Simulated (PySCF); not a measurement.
# From one method to the next for Sr²⁺, part 2 of 4

PySCF 2.14.0; each run moves one setting of the base script, with the edits that it forces. Earlier steps stand in the parts before.

## 3. Population analysis

Run 1 changes step after the SCF: casci → analyze.

Contents of input.py:

```python
from pyscf import gto, scf

mol = gto.M(
    atom='Sr 0 0 0',
    basis='cc-pvtz-dk',
    charge=2,
    spin=0,
    verbose=4,
)
mf = scf.RHF(mol)
mf = mf.sfx2c1e()
mf.kernel()
mf.analyze()
print('orbital energies (hartree):', mf.mo_energy[..., max(0, mol.nelec[1]-3):mol.nelec[0]+3].round(4))
```

Launch:

```
$ OMP_NUM_THREADS=1 python input.py
```

What it wrote:

```text
[... 39 set-up lines left out, the same as in an earlier log ...]
init E= -3177.27588392369
  HOMO = -1.08705490229806  LUMO = -0.179005925189593  gap/eV = 24.70927
cycle= 1 E= -3176.717382156  delta_E= 0.559  |g|= 0.0774  |ddm|= 2.49
  HOMO = -1.59446742611161  LUMO = -0.385484629423535  gap/eV = 32.89810
cycle= 2 E= -3176.71955710389  delta_E= -0.00217  |g|= 0.0116  |ddm|= 0.169
  HOMO = -1.58232858436503  LUMO = -0.382911536053103  gap/eV = 32.63780
cycle= 3 E= -3176.71958505748  delta_E= -2.8e-05  |g|= 0.00116  |ddm|= 0.0413
  HOMO = -1.58214592085137  LUMO = -0.382770076821371  gap/eV = 32.63668
cycle= 4 E= -3176.71958555579  delta_E= -4.98e-07  |g|= 6.65e-05  |ddm|= 0.00496
  HOMO = -1.58218088329228  LUMO = -0.382771089282711  gap/eV = 32.63760
cycle= 5 E= -3176.71958555694  delta_E= -1.15e-09  |g|= 3e-06  |ddm|= 0.000345
  HOMO = -1.58218165854751  LUMO = -0.382771039322654  gap/eV = 32.63763
cycle= 6 E= -3176.71958555694  delta_E= -9.09e-13  |g|= 1.27e-07  |ddm|= 1.21e-05
  HOMO = -1.58218166931182  LUMO = -0.38277104102598  gap/eV = 32.63763
Extra cycle  E= -3176.71958555694  delta_E= -2.73e-12  |g|= 1.81e-08  |ddm|= 4.32e-07
converged SCF energy = -3176.71958555694
**** SCF Summaries ****
Total Energy =                       -3176.719585556943457
Nuclear Repulsion Energy =               0.000000000000000
One-electron Energy =                -4377.961415231275168
Two-electron Energy =                 1201.241829674331711
Two-electron Coulomb Energy =         1305.017988017111065
DFT Exchange-Correlation Energy =     -103.776158342779354
HOMO-LUMO gap [eV] =                    32.637625602776730
**** MO energy ****
MO #1   energy= -595.710414734624  occ= 2
MO #2   energy= -83.6057968204994  occ= 2
MO #3   energy= -74.1519269067973  occ= 2
MO #4   energy= -74.1519269067286  occ= 2
MO #5   energy= -74.1519269067118  occ= 2
MO #6   energy= -14.4510431143384  occ= 2
MO #7   energy= -11.3021052627354  occ= 2
MO #8   energy= -11.3021052627293  occ= 2
MO #9   energy= -11.3021052626907  occ= 2
MO #10  energy= -6.0857694230039   occ= 2
MO #11  energy= -6.08576942296389  occ= 2
MO #12  energy= -6.08576942295638  occ= 2
MO #13  energy= -6.08576942294825  occ= 2
MO #14  energy= -6.08576942282136  occ= 2
MO #15  energy= -2.4341345996457   occ= 2
MO #16  energy= -1.58218166937973  occ= 2
MO #17  energy= -1.58218166935787  occ= 2
MO #18  energy= -1.58218166931182  occ= 2
MO #19  energy= -0.38277104102598  occ= 0
MO #20  energy= -0.306726946658262 occ= 0
MO #21  energy= -0.306726946640969 occ= 0
MO #22  energy= -0.306726946632682 occ= 0
MO #23  energy= -0.306726946620585 occ= 0
MO #24  energy= -0.306726946614516 occ= 0
MO #25  energy= -0.282708962244531 occ= 0
MO #26  energy= -0.28270896210266  occ= 0
MO #27  energy= -0.282708962022484 occ= 0
MO #28  energy= -0.181334361305513 occ= 0
MO #29  energy= -0.152312653888377 occ= 0
MO #30  energy= -0.152312653865128 occ= 0
MO #31  energy= -0.152312653845192 occ= 0
MO #32  energy= -0.152312653839834 occ= 0
MO #33  energy= -0.152312653825234 occ= 0
MO #34  energy= -0.144431462243276 occ= 0
MO #35  energy= -0.144431462211272 occ= 0
MO #36  energy= -0.144431462178254 occ= 0
MO #37  energy= 0.0131325808601364 occ= 0
MO #38  energy= 0.0131325808650193 occ= 0
MO #39  energy= 0.0131325808790002 occ= 0
MO #40  energy= 0.0131325808893747 occ= 0
MO #41  energy= 0.0131325809932156 occ= 0
MO #42  energy= 0.0594287982112241 occ= 0
MO #43  energy= 0.0594287982887485 occ= 0
MO #44  energy= 0.0594287983808692 occ= 0
MO #45  energy= 0.0860451945561995 occ= 0
MO #46  energy= 0.168470385940785  occ= 0
MO #47  energy= 0.168470385944839  occ= 0
MO #48  energy= 0.168470385944855  occ= 0
MO #49  energy= 0.168470385946072  occ= 0
MO #50  energy= 0.168470385949011  occ= 0
MO #51  energy= 0.168470385956088  occ= 0
MO #52  energy= 0.168470385962678  occ= 0
 ** Mulliken pop on meta-lowdin orthogonal AOs  **
 ** Mulliken pop  **
pop of  0 Sr 1s           2.00000
pop of  0 Sr 2s           2.00000
pop of  0 Sr 3s           1.99999
pop of  0 Sr 4s           1.99998
pop of  0 Sr 5s           0.00002
pop of  0 Sr 6s           0.00001
pop of  0 Sr 7s           0.00000
pop of  0 Sr 2px          2.00000
pop of  0 Sr 2py          2.00000
pop of  0 Sr 2pz          2.00000
pop of  0 Sr 3px          2.00000
pop of  0 Sr 3py          2.00000
pop of  0 Sr 3pz          2.00000
pop of  0 Sr 4px          1.99961
pop of  0 Sr 4py          1.99961
pop of  0 Sr 4pz          1.99961
pop of  0 Sr 5px          0.00029
pop of  0 Sr 5py          0.00029
pop of  0 Sr 5pz          0.00029
pop of  0 Sr 6px          0.00010
pop of  0 Sr 6py          0.00010
pop of  0 Sr 6pz          0.00010
pop of  0 Sr 7px          0.00000
pop of  0 Sr 7py          0.00000
pop of  0 Sr 7pz          0.00000
pop of  0 Sr 3dxy         2.00000
pop of  0 Sr 3dyz         2.00000
pop of  0 Sr 3dz^2        2.00000
pop of  0 Sr 3dxz         2.00000
pop of  0 Sr 3dx2-y2      2.00000
pop of  0 Sr 4dxy         0.00000
pop of  0 Sr 4dyz         0.00000
pop of  0 Sr 4dz^2        0.00000
pop of  0 Sr 4dxz         0.00000
pop of  0 Sr 4dx2-y2      0.00000
pop of  0 Sr 5dxy         0.00000
pop of  0 Sr 5dyz         0.00000
pop of  0 Sr 5dz^2        0.00000
pop of  0 Sr 5dxz         0.00000
pop of  0 Sr 5dx2-y2      0.00000
pop of  0 Sr 6dxy         0.00000
pop of  0 Sr 6dyz         0.00000
pop of  0 Sr 6dz^2        0.00000
pop of  0 Sr 6dxz         0.00000
pop of  0 Sr 6dx2-y2      0.00000
pop of  0 Sr 4f-3         0.00000
pop of  0 Sr 4f-2         0.00000
pop of  0 Sr 4f-1         0.00000
pop of  0 Sr 4f+0         0.00000
pop of  0 Sr 4f+1         0.00000
pop of  0 Sr 4f+2         0.00000
pop of  0 Sr 4f+3         0.00000
 ** Mulliken atomic charges  **
charge of    0Sr =      2.00000
Dipole moment(X, Y, Z, Debye): -0.00000,  0.00000, -0.00000
orbital energies (hartree): [-1.5822 -1.5822 -1.5822 -0.3828 -0.3067 -0.3067]
```

Run time: 4 s. Hardware: 1 thread of Arm Neoverse V1, shared host.

Outcome: E(SCF) = -3176.719586 Eh (no change), 6 cycles.

(Continued in part 3 of 4.)
